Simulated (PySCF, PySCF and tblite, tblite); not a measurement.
# C₃H₆BFO₂: telling isomers apart by computed NMR, part 3 of 4

PySCF and tblite. Atoms count from 0.

### 10 Shieldings, isomer B, conformer 2: B3LYP/pcSseg-1 in methanol

Job settings and geometry (Å):

```
{"job": {"xc": "B3LYP", "basis": "pcSseg-1", "solvent": "methanol", "kind": "nmr", "pop": false}, "charge": 0, "multiplicity": 1}
C      1.805975     0.496274     0.327573
C      1.148727    -0.529420    -0.520845
F      2.057605    -1.272805    -1.210434
C     -0.141682    -0.797007    -0.681947
B     -1.355976    -0.089391    -0.004413
O     -2.582984    -0.558943    -0.342980
O     -1.173836     0.936096     0.872331
H      2.401946     1.160929    -0.297246
H      1.053669     1.063882     0.861063
H      2.479382     0.011533     1.033972
H     -0.385994    -1.601552    -1.362586
H     -3.344114    -0.138311     0.058363
H     -1.967106     1.319201     1.249423
```

Output:

```text
coarse grid: 11328 points
cycle   1  E = -392.8874567040  dE =  9.569e-01  |g| = 1.069e+00  |ddm| = 3.155e+00
cycle   2  E = -392.6486551568  dE =  2.388e-01  |g| = 1.567e+00  |ddm| = 1.601e+00
cycle   3  E = -393.0858700786  dE = -4.372e-01  |g| = 1.264e-01  |ddm| = 1.021e+00
cycle   4  E = -393.0894404046  dE = -3.570e-03  |g| = 4.481e-02  |ddm| = 1.295e-01
cycle   5  E = -393.0898611837  dE = -4.208e-04  |g| = 1.784e-02  |ddm| = 4.028e-02
cycle   6  E = -393.0899296165  dE = -6.843e-05  |g| = 3.798e-03  |ddm| = 1.400e-02
cycle   7  E = -393.0899327910  dE = -3.174e-06  |g| = 8.059e-04  |ddm| = 2.756e-03
final grid: 111088 points
cycle   8  E = -393.1639880066  dE = -4.225e-05  |g| = 7.287e-03  |ddm| = 1.881e-02
cycle   9  E = -393.1639782172  dE =  9.789e-06  |g| = 1.071e-02  |ddm| = 1.145e-02
cycle  10  E = -393.1639984664  dE = -2.025e-05  |g| = 1.037e-03  |ddm| = 7.023e-03
cycle  11  E = -393.1639986528  dE = -1.864e-07  |g| = 1.408e-04  |ddm| = 7.921e-04
cycle  12  E = -393.1639986561  dE = -3.328e-09  |g| = 6.238e-05  |ddm| = 1.305e-04
cycle  13  E = -393.1639986569  dE = -8.179e-10  |g| = 2.318e-05  |ddm| = 5.778e-05
converged SCF energy = -393.1639986569

GIAO shielding tensors (ppm)
atom      isotropic    diamagn.    paramagn.     s11        s22        s33       span
  0 C      162.765     251.741     -88.976    151.522    153.455    183.317     31.795
  1 C       -7.174     253.612    -260.787   -126.213     49.771     54.919    181.132
  2 F      224.550     477.211    -252.661    112.495    262.660    298.494    185.999
  3 C       82.026     259.415    -177.389     -6.656     99.710    153.024    159.679
  4 B       71.734     194.318    -122.583     61.226     63.709     90.268     29.043
  5 O      213.529     386.893    -173.364    125.550    252.792    262.244    136.694
  6 O      221.641     391.350    -169.709    136.412    256.666    271.844    135.432
  7 H       29.792      28.489       1.303     26.406     27.502     35.466      9.060
  8 H       28.445      31.927      -3.481     22.382     28.586     34.367     11.984
  9 H       29.793      28.485       1.308     26.401     27.510     35.468      9.068
 10 H       26.949      31.401      -4.451     24.531     25.639     30.677      6.146
 11 H       27.246      30.025      -2.779     21.395     22.926     37.418     16.023
 12 H       27.323      30.948      -3.626     21.439     22.891     37.637     16.198
```

Wall time 9.9 s (1 thread of Intel Xeon 6975P-C, shared host); peak memory 0.86 GiB.

This run: HOMO -7.13 eV, LUMO -0.50 eV; dipole 4.76 D.

### 11 Couplings, isomer B, conformer 1: B3LYP/pcJ-1+6-31G*

Job settings and geometry (Å):

```
{"job": {"xc": "B3LYP", "basis": {"default": "6-31G*", "H": "pcJ-1", "F": "pcJ-1", "B": "pcJ-1"}, "nuclei": ["H", "F", "P", "Si", "B"], "kind": "j"}, "charge": 0, "multiplicity": 1}
C     -1.817103     0.529953    -0.101343
C     -1.029252    -0.714022    -0.278242
F     -1.818407    -1.775972    -0.601469
C      0.279614    -0.909756    -0.165852
B      1.371584     0.153731     0.193560
O      2.689008    -0.185042     0.283659
O      1.048942     1.446966     0.427150
H     -2.351492     0.759210    -1.022966
H     -2.557508     0.385193     0.684940
H     -1.154273     1.346644     0.157286
H      0.617940    -1.924477    -0.345978
H      2.904385    -1.100716     0.117806
H      1.812175     1.988775     0.633722
```

Output:

```text
coarse grid: 11328 points
cycle   1  E = -393.0120927409  dE =  9.735e-01  |g| = 1.048e+00  |ddm| = 3.077e+00
cycle   2  E = -392.7689773482  dE =  2.431e-01  |g| = 1.541e+00  |ddm| = 1.849e+00
cycle   3  E = -393.2138341269  dE = -4.449e-01  |g| = 1.393e-01  |ddm| = 1.219e+00
cycle   4  E = -393.2183912896  dE = -4.557e-03  |g| = 5.393e-02  |ddm| = 1.754e-01
cycle   5  E = -393.2189846415  dE = -5.934e-04  |g| = 2.375e-02  |ddm| = 5.723e-02
cycle   6  E = -393.2191180272  dE = -1.334e-04  |g| = 4.082e-03  |ddm| = 2.159e-02
cycle   7  E = -393.2191219989  dE = -3.972e-06  |g| = 1.072e-03  |ddm| = 3.769e-03
final grid: 111088 points
cycle   8  E = -393.1901414685  dE = -8.078e-05  |g| = 8.569e-03  |ddm| = 2.073e-02
cycle   9  E = -393.1901273759  dE =  1.409e-05  |g| = 1.269e-02  |ddm| = 1.329e-02
cycle  10  E = -393.1901555267  dE = -2.815e-05  |g| = 1.253e-03  |ddm| = 7.727e-03
cycle  11  E = -393.1901557861  dE = -2.594e-07  |g| = 2.667e-04  |ddm| = 9.765e-04
cycle  12  E = -393.1901557970  dE = -1.085e-08  |g| = 1.175e-04  |ddm| = 2.412e-04
cycle  13  E = -393.1901558000  dE = -2.997e-09  |g| = 2.448e-05  |ddm| = 1.077e-04
cycle  14  E = -393.1901558001  dE = -1.301e-10  |g| = 8.303e-06  |ddm| = 2.531e-05
converged SCF energy = -393.1901558001

Indirect spin-spin couplings (Hz)
  i      j    bonds     total        FC       PSO       DSO        SD
  2 F    4 B    3     29.679    23.587     3.824    -0.265     2.533
  2 F    7 H    3      0.019    -0.181     0.693    -0.293    -0.201
  2 F    8 H    3      0.223     0.032     0.684    -0.285    -0.209
  2 F    9 H    3     48.307    50.664    -0.477    -2.042     0.162
  2 F   10 H    3     27.117    33.713    -5.531     0.148    -1.213
  2 F   11 H    5      0.412    -0.041     1.141    -0.489    -0.198
  2 F   12 H    5      1.062     1.733     1.028    -1.519    -0.180
  4 B    7 H    4     -1.097    -0.987     0.093    -0.186    -0.016
  4 B    8 H    4     -1.086    -0.977     0.094    -0.187    -0.016
  4 B    9 H    4      0.172     0.247    -0.412     0.359    -0.021
  4 B   10 H    2     -1.336    -1.061    -0.250     0.001    -0.027
  4 B   11 H    2     -0.466     1.016    -0.499    -0.932    -0.052
  4 B   12 H    2     -4.889    -3.446    -0.508    -0.853    -0.082
  7 H    8 H    2    -20.164   -19.787     2.042    -2.419         -
  7 H    9 H    2    -14.462   -13.965     1.972    -2.469         -
  7 H   10 H    4     -2.001    -1.431     1.118    -1.688         -
  7 H   11 H    6     -0.417    -0.119     0.714    -1.013         -
  7 H   12 H    6     -0.605    -0.145     1.037    -1.496         -
  8 H    9 H    2    -14.425   -13.927     1.973    -2.471         -
  8 H   10 H    4     -1.960    -1.390     1.119    -1.689         -
  8 H   11 H    6     -0.416    -0.118     0.710    -1.008         -
  8 H   12 H    6     -0.604    -0.143     1.039    -1.499         -
  9 H   10 H    4      0.713     1.384     1.043    -1.715         -
  9 H   11 H    6     -0.319    -0.006     0.821    -1.134         -
  9 H   12 H    6     -0.679    -0.157     1.065    -1.588         -
 10 H   11 H    4      0.245    -0.350    -1.416     2.011         -
 10 H   12 H    4      1.629     2.245     1.556    -2.171         -
 11 H   12 H    4     -1.282    -0.192     2.084    -3.174         -
```

It took 18 s on 1 thread of Intel Xeon 6975P-C, shared host; peak memory 0.88 GiB.

Key values: HOMO -6.95 eV, LUMO -0.35 eV; dipole 1.40 D.

### 12 Couplings, isomer B, conformer 2: B3LYP/pcJ-1+6-31G*

Job settings and geometry (Å):

```
{"job": {"xc": "B3LYP", "basis": {"default": "6-31G*", "H": "pcJ-1", "F": "pcJ-1", "B": "pcJ-1"}, "nuclei": ["H", "F", "P", "Si", "B"], "kind": "j"}, "charge": 0, "multiplicity": 1}
C      1.805975     0.496274     0.327573
C      1.148727    -0.529420    -0.520845
F      2.057605    -1.272805    -1.210434
C     -0.141682    -0.797007    -0.681947
B     -1.355976    -0.089391    -0.004413
O     -2.582984    -0.558943    -0.342980
O     -1.173836     0.936096     0.872331
H      2.401946     1.160929    -0.297246
H      1.053669     1.063882     0.861063
H      2.479382     0.011533     1.033972
H     -0.385994    -1.601552    -1.362586
H     -3.344114    -0.138311     0.058363
H     -1.967106     1.319201     1.249423
```

Output:

```text
coarse grid: 11328 points
cycle   1  E = -393.0003293619  dE =  9.825e-01  |g| = 1.061e+00  |ddm| = 3.080e+00
cycle   2  E = -392.7486314525  dE =  2.517e-01  |g| = 1.557e+00  |ddm| = 1.787e+00
cycle   3  E = -393.2074993078  dE = -4.589e-01  |g| = 1.544e-01  |ddm| = 1.161e+00
cycle   4  E = -393.2130523862  dE = -5.553e-03  |g| = 6.508e-02  |ddm| = 1.910e-01
cycle   5  E = -393.2139380353  dE = -8.856e-04  |g| = 2.367e-02  |ddm| = 6.265e-02
cycle   6  E = -393.2140679501  dE = -1.299e-04  |g| = 3.897e-03  |ddm| = 2.117e-02
cycle   7  E = -393.2140713541  dE = -3.404e-06  |g| = 1.227e-03  |ddm| = 3.494e-03
final grid: 111088 points
cycle   8  E = -393.1849264759  dE = -7.633e-05  |g| = 8.889e-03  |ddm| = 2.020e-02
cycle   9  E = -393.1849109946  dE =  1.548e-05  |g| = 1.324e-02  |ddm| = 1.356e-02
cycle  10  E = -393.1849414425  dE = -3.045e-05  |g| = 1.231e-03  |ddm| = 7.980e-03
cycle  11  E = -393.1849416962  dE = -2.537e-07  |g| = 2.636e-04  |ddm| = 9.627e-04
cycle  12  E = -393.1849417075  dE = -1.128e-08  |g| = 1.025e-04  |ddm| = 2.161e-04
cycle  13  E = -393.1849417096  dE = -2.181e-09  |g| = 2.364e-05  |ddm| = 8.829e-05
cycle  14  E = -393.1849417098  dE = -1.145e-10  |g| = 8.219e-06  |ddm| = 2.366e-05
converged SCF energy = -393.1849417098

Indirect spin-spin couplings (Hz)
  i      j    bonds     total        FC       PSO       DSO        SD
  2 F    4 B    3     32.479    26.261     3.853    -0.269     2.634
  2 F    7 H    3     -0.083    -0.310     0.722    -0.288    -0.208
  2 F    8 H    3     47.261    49.599    -0.462    -2.043     0.166
  2 F    9 H    3      0.042    -0.173     0.710    -0.282    -0.214
  2 F   10 H    3     28.369    34.762    -5.333     0.107    -1.167
  2 F   11 H    5      1.207     1.258     1.377    -1.289    -0.139
  2 F   12 H    5      1.023     1.666     1.039    -1.516    -0.165
  4 B    7 H    4     -1.116    -1.008     0.095    -0.186    -0.017
  4 B    8 H    4      0.175     0.248    -0.407     0.355    -0.022
  4 B    9 H    4     -1.106    -0.998     0.097    -0.188    -0.017
  4 B   10 H    2     -3.077    -2.808    -0.257     0.010    -0.022
  4 B   11 H    2     -3.044    -1.618    -0.318    -1.021    -0.087
  4 B   12 H    2     -3.519    -2.138    -0.344    -0.953    -0.084
  7 H    8 H    2    -14.325   -13.831     1.974    -2.468         -
  7 H    9 H    2    -19.951   -19.575     2.042    -2.418         -
  7 H   10 H    4     -1.988    -1.420     1.124    -1.691         -
  7 H   11 H    6     -0.518    -0.190     0.780    -1.109         -
  7 H   12 H    6     -0.602    -0.146     1.010    -1.465         -
  8 H    9 H    2    -14.284   -13.789     1.975    -2.470         -
  8 H   10 H    4      0.762     1.424     1.055    -1.716         -
  8 H   11 H    6     -0.260    -0.003     0.653    -0.910         -
  8 H   12 H    6     -0.605    -0.102     0.965    -1.468         -
  9 H   10 H    4     -1.951    -1.383     1.125    -1.693         -
  9 H   11 H    6     -0.518    -0.189     0.782    -1.111         -
  9 H   12 H    6     -0.601    -0.145     1.009    -1.465         -
 10 H   11 H    4     -0.414     0.320     1.691    -2.425         -
 10 H   12 H    4      1.816     2.451     1.572    -2.207         -
 11 H   12 H    4      0.520     0.048    -1.655     2.127         -
```

Wall time 17 s (1 thread of Intel Xeon 6975P-C, shared host); peak memory 0.87 GiB.

This run: HOMO -6.76 eV, LUMO -0.20 eV; dipole 4.02 D.

### 13 Averages, isomer B: properties at B3LYP/pcSseg-1 in methanol

Job settings and geometry (Å):

```
{"job": {"study": "conf", "smiles": "C/C(F)=C\\B(O)O", "search": {"seed": 8978, "n_embed": 150, "ff_keep": 22, "window": 2.5, "nmax": 6, "temps": [250, 298.15, 350], "t_ref": 298.15, "order": 0.0005}, "level": {"nmr": {"xc": "B3LYP", "basis": "pcSseg-1", "solvent": "methanol"}, "j": {"xc": "B3LYP", "basis": {"default": "6-31G*", "H": "pcJ-1", "F": "pcJ-1", "B": "pcJ-1"}, "nuclei": ["H", "F", "P", "Si", "B"]}}, "kind": "conf"}, "charge": 0, "multiplicity": 1}
C     -1.817103     0.529953    -0.101343
C     -1.029252    -0.714022    -0.278242
F     -1.818407    -1.775972    -0.601469
C      0.279614    -0.909756    -0.165852
B      1.371584     0.153731     0.193560
O      2.689008    -0.185042     0.283659
O      1.048942     1.446966     0.427150
H     -2.351492     0.759210    -1.022966
H     -2.557508     0.385193     0.684940
H     -1.154273     1.346644     0.157286
H      0.617940    -1.924477    -0.345978
H      2.904385    -1.100716     0.117806
H      1.812175     1.988775     0.633722
```

Output:

```text
conformer  sym    E(xTB)   E(DFT)   G(298.15 K)  weight  dipole/D
    1     Cs      0.000    0.000    0.000   0.7722    1.479
    2     Cs      1.783    0.936    0.723   0.2278    4.758

mean shielding (ppm) by class
class atoms           250 K   298.15 K      350 K
  0 C  0            162.811    162.809    162.807
  1 C  1             -7.559     -7.539     -7.523
  2 F  2            223.685    223.728    223.766
  3 C  3             82.639     82.609     82.582
  4 B  4             71.133     71.162     71.189
  5 O  5,6          217.964    217.946    217.929
  6 H  7,8,9         29.322     29.323     29.324
  7 H  10            26.973     26.971      26.97
  8 H  11,12         27.106     27.115     27.122
```

The search (ETKDG, UFF, GFN2-xTB) embedded 150 structures, kept 2 distinct ones after the force field and 2 after xTB; 2 were carried on (window 2.5 kcal/mol at the search's own energies). Energies: B3LYP/pcSseg-1 in methanol with D3(BJ).

Conformer by conformer (298 K):

| no. | group | mirror pair | ΔE xTB | ΔE DFT | ΔG | weight (%) | μ (D) | C1–C3–B4–O5 (°) | O6–B4–O5–H11 (°) | O5–B4–O6–H12 (°) | A, B, C (GHz) |
| --- | --- | --- | --- | --- | --- | --- | --- | --- | --- | --- | --- |
| 1 | Cs | no | 0.00 | 0.00 | 0.00 | 77.2 | 1.48 | 180 | 180 | 0 | 5.13, 1.52, 1.18 |
| 2 | Cs | no | 1.78 | 0.94 | 0.72 | 22.8 | 4.76 | -180 | 0 | 0 | 5.10, 1.53, 1.18 |

Energies in kcal/mol. ΔG holds xTB vibrations and rotation, symmetry numbers and mirror pairs.

Weights (%) by temperature:

| no. | 250 K | 298 K | 350 K |
| --- | --- | --- | --- |
| 1 | 81.2 | 77.2 | 73.7 |
| 2 | 18.8 | 22.8 | 26.3 |

How the weights hang on the way they are made:

| scheme | 1 | 2 | mean μ (D) |
| --- | --- | --- | --- |
| DFT free energy | 77 | 23 | 2.23 |
| DFT energy, symmetry counted | 83 | 17 | 2.04 |
| DFT energy alone | 83 | 17 | 2.04 |
| xTB energy, symmetry counted | 95 | 5 | 1.63 |
| xTB free energy | 93 | 7 | 1.70 |
| lowest conformer only | 100 | 0 | 1.48 |
| equal weights | 50 | 50 | 3.12 |

Shifts against references run at the same level (¹H TMS 31.81, ¹³C TMS 182.8 ppm of shielding), by class of atoms, at 298 K:

| atoms | environment | no. 1 | no. 2 | average |
| --- | --- | --- | --- | --- |
| C1 | fully substituted alkene carbon | 190.5 | 190.0 | 190.4 |
| C3 | alkene CH | 100.0 | 100.8 | 100.2 |
| C0 | allylic methyl carbon | 20.0 | 20.1 | 20.0 |
| H10 | hydrogen on an alkene CH | 4.83 | 4.86 | 4.84 |
| H11, H12 | hydrogen on an oxygen bonded to B | 4.75 | 4.52 | 4.69 |
| H7, H8, H9 | hydrogen on an allylic methyl carbon | 2.49 | 2.47 | 2.49 |
| F2 | vinylic fluorine | 223.5 (σ) | 224.6 (σ) | 223.7 (σ) |
| B4 | boron bonded to C, 2 O | 71.0 (σ) | 71.7 (σ) | 71.2 (σ) |
| O5, O6 | oxygen bonded to B, H | 218.1 (σ) | 217.6 (σ) | 217.9 (σ) |

Couplings (Hz, B3LYP/pcJ-1+6-31G*; one pair named for each class), from conformers that hold 100 % of the weight:

| pair | bonds | no. 1 | no. 2 | average |
| --- | --- | --- | --- | --- |
| H7–H8 | 2 | -16.4 | -16.2 | -16.3 |
| B4–H11 | 2 | -2.7 | -3.3 | -2.8 |
| B4–H10 | 2 | -1.3 | -3.1 | -1.7 |
| F2–B4 | 3 | 29.7 | 32.5 | 30.3 |
| F2–H10 | 3 | 27.1 | 28.4 | 27.4 |
| F2–H7 | 3 | 16.2 | 15.7 | 16.1 |
| H7–H10 | 4 | -1.1 | -1.1 | -1.1 |
| H10–H11 | 4 | 0.9 | 0.7 | 0.9 |
| H11–H12 | 4 | -1.3 | 0.5 | -0.9 |
| B4–H7 | 4 | -0.7 | -0.7 | -0.7 |

Effective distances for nuclear Overhauser effects, ⟨r⁻⁶⟩^(−1/6) over all pairs of two classes (Å): H10···H11 2.86; H7···H10 3.94; H7···H11 3.97.

### 14 Shieldings, isomer A, conformer 1: B97-2/pcSseg-1 in tetrahydrofuran

Job settings and geometry (Å):

```
{"job": {"xc": "B97-2", "basis": "pcSseg-1", "solvent": "tetrahydrofuran", "grid": 3, "kind": "nmr", "pop": false}, "charge": 0, "multiplicity": 1}
C      2.383006     0.042744     0.263985
C      0.918134     0.328268     0.225521
F      0.656481     1.552861     0.688079
C     -0.059537    -0.468477    -0.195137
B     -1.572607    -0.148003    -0.224365
O     -2.410876    -1.128043    -0.705484
O     -2.056353     1.056283     0.209011
H      2.595155    -0.955819    -0.112578
H      2.915278     0.778045    -0.341467
H      2.745482     0.126853     1.289700
H      0.233935    -1.447456    -0.556390
H     -3.348771    -0.930458    -0.723967
H     -3.003716     1.193688     0.165365
```

Output:

```text
coarse grid: 11328 points
cycle   1  E = -392.7657705762  dE =  9.475e-01  |g| = 1.016e+00  |ddm| = 3.128e+00
cycle   2  E = -392.5873349209  dE =  1.784e-01  |g| = 1.419e+00  |ddm| = 1.465e+00
cycle   3  E = -392.9501045290  dE = -3.628e-01  |g| = 1.090e-01  |ddm| = 9.021e-01
cycle   4  E = -392.9527512256  dE = -2.647e-03  |g| = 4.277e-02  |ddm| = 1.182e-01
cycle   5  E = -392.9531423156  dE = -3.911e-04  |g| = 1.616e-02  |ddm| = 3.866e-02
cycle   6  E = -392.9531991774  dE = -5.686e-05  |g| = 3.355e-03  |ddm| = 1.277e-02
cycle   7  E = -392.9532016871  dE = -2.510e-06  |g| = 8.291e-04  |ddm| = 2.629e-03
final grid: 157680 points
cycle   8  E = -393.0132563631  dE = -5.324e-05  |g| = 7.282e-03  |ddm| = 2.657e-02
cycle   9  E = -393.0132488643  dE =  7.499e-06  |g| = 1.021e-02  |ddm| = 1.062e-02
cycle  10  E = -393.0132639117  dE = -1.505e-05  |g| = 4.881e-04  |ddm| = 6.639e-03
cycle  11  E = -393.0132639562  dE = -4.458e-08  |g| = 2.178e-04  |ddm| = 5.326e-04
cycle  12  E = -393.0132639663  dE = -1.009e-08  |g| = 8.276e-05  |ddm| = 1.864e-04
cycle  13  E = -393.0132639677  dE = -1.389e-09  |g| = 1.105e-05  |ddm| = 6.066e-05
cycle  14  E = -393.0132639677  dE = -2.706e-11  |g| = 5.281e-06  |ddm| = 1.354e-05
converged SCF energy = -393.0132639677

GIAO shielding tensors (ppm)
atom      isotropic    diamagn.    paramagn.     s11        s22        s33       span
  0 C      162.077     249.362     -87.285    143.725    154.085    188.420     44.695
  1 C        4.188     250.489    -246.301   -110.871     55.048     68.387    179.259
  2 F      245.481     477.732    -232.251    108.599    238.226    389.617    281.017
  3 C       88.745     260.737    -171.992     -8.580    118.392    156.423    165.004
  4 B       77.358     193.932    -116.574     68.679     71.412     91.985     23.306
  5 O      217.821     387.057    -169.237    134.779    257.855    260.828    126.050
  6 O      221.587     389.502    -167.915    132.757    261.140    270.864    138.107
  7 H       29.740      29.328       0.412     25.742     29.083     34.394      8.652
  8 H       29.481      27.842       1.639     26.027     27.444     34.972      8.945
  9 H       29.482      27.846       1.635     26.026     27.447     34.972      8.946
 10 H       27.031      33.552      -6.522     24.764     25.423     30.905      6.141
 11 H       27.680      29.862      -2.181     21.790     23.471     37.780     15.990
 12 H       27.469      30.473      -3.003     21.484     23.191     37.733     16.250
```

It took 13 s on 1 thread of Intel Xeon 6975P-C, shared host; peak memory 0.86 GiB.

In short: HOMO -7.10 eV, LUMO -0.36 eV; dipole 1.42 D.

### 15 Single-point energy, isomer A, conformer 1: HF/def2-SVPD in tetrahydrofuran

The job, as its differences from that of step 14:

```diff
@@ -1,2 +1,2 @@
-{"job": {"xc": "B97-2", "basis": "pcSseg-1", "solvent": "tetrahydrofuran", "grid": 3, "kind": "nmr", "pop": false}, "charge": 0, "multiplicity": 1}
+{"job": {"xc": "HF", "basis": "def2-SVPD", "solvent": "tetrahydrofuran", "kind": "sp"}, "charge": 0, "multiplicity": 1}
 C      2.383006     0.042744     0.263985
```

Output:

```text
final grid: 111088 points
cycle   1  E = -390.6387727461  dE =  1.287e+00  |g| = 7.934e-01  |ddm| = 5.271e+00
cycle   2  E = -390.7548682931  dE = -1.161e-01  |g| = 4.205e-01  |ddm| = 1.731e+00
cycle   3  E = -390.7880933772  dE = -3.323e-02  |g| = 7.312e-02  |ddm| = 8.732e-01
cycle   4  E = -390.7899903843  dE = -1.897e-03  |g| = 1.420e-02  |ddm| = 1.978e-01
cycle   5  E = -390.7900855880  dE = -9.520e-05  |g| = 5.535e-03  |ddm| = 4.999e-02
cycle   6  E = -390.7901006347  dE = -1.505e-05  |g| = 2.139e-03  |ddm| = 2.147e-02
cycle   7  E = -390.7901048209  dE = -4.186e-06  |g| = 8.761e-04  |ddm| = 1.133e-02
cycle   8  E = -390.7901055580  dE = -7.371e-07  |g| = 2.924e-04  |ddm| = 4.995e-03
cycle   9  E = -390.7901056329  dE = -7.495e-08  |g| = 8.207e-05  |ddm| = 1.792e-03
cycle  10  E = -390.7901056378  dE = -4.846e-09  |g| = 3.620e-05  |ddm| = 3.719e-04
cycle  11  E = -390.7901056384  dE = -6.354e-10  |g| = 9.452e-06  |ddm| = 1.499e-04
converged SCF energy = -390.7901056384
```

Run time: 2.9 s. Hardware: 1 thread of Intel Xeon 6975P-C, shared host; peak memory 0.57 GiB.

In short: HOMO -10.05 eV, LUMO 1.70 eV; dipole 1.47 D.

(Part 3 of 4 ends here.)
